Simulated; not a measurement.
# TlS: the cost of one run

Method: DFT PBE, scalar-relativistic, plane waves, PAW.

## Step 1: The starting structure

The structure is trigonal, space group R-3m (No. 166). Conventional cell: a = 3.245 Å, b = 3.245 Å, c = 15.796 Å, α = 90.00°, β = 90.00°, γ = 120.00°. Around Tl (site symmetry -3m) lie 6 S at 3.23 Å and 6 Tl at 3.24 Å. S (site symmetry -3m) is surrounded by 6 Tl at 3.23 Å and 6 S at 3.24 Å.

As a file:

```
CELL_PARAMETERS angstrom
1.62229 0.93663 5.26520
-1.62229 0.93663 5.26520
0.00000 -1.87326 5.26520
ATOMIC_POSITIONS crystal
Tl 0.00000 0.00000 0.00000
S 0.50000 0.50000 0.50000
```

A structure generator made this guess: species swapped into a database cell of AgAu (R-3m, No. 166), with Tl on the Ag sites and S on the Au sites. Lengths come from tabulated atomic sizes and are only a guess.

## Step 2: The guess as it stands, on a coarse mesh

input.yaml reads:

```yaml
crystal:
  lattice:
    - [1.62229418, 0.93663198, 5.26519981]
    - [-1.62229418, 0.93663198, 5.26519981]
    - [0.0, -1.87326397, 5.26519981]
  atoms:
    - { symbol: Tl, position: [0.0, 0.0, 0.0] }
    - { symbol: S, position: [0.5, 0.5, 0.5] }
basis:
  ecutwfc: 420
kpoints:
  mp_grid: { grid: [6, 6, 6] }
hamiltonian:
  xc: pbe
scf:
  occupations: { method: gaussian, width: 0.1 }
  lower_state_search: "off"
output:
  forces: true
  stress: true
  eigenvalues: true
```

Command:

```sh
dft run input.yaml --threads 1 --pin off --max-ram 2560MiB --backend cpu --events-out ev --progress --plain --runs-dir out
```

Q: Estimate wall time and peak memory on 1 thread of Arm Neoverse V1, shared host.

About 1.3 s, with a peak of 0.29 GiB.
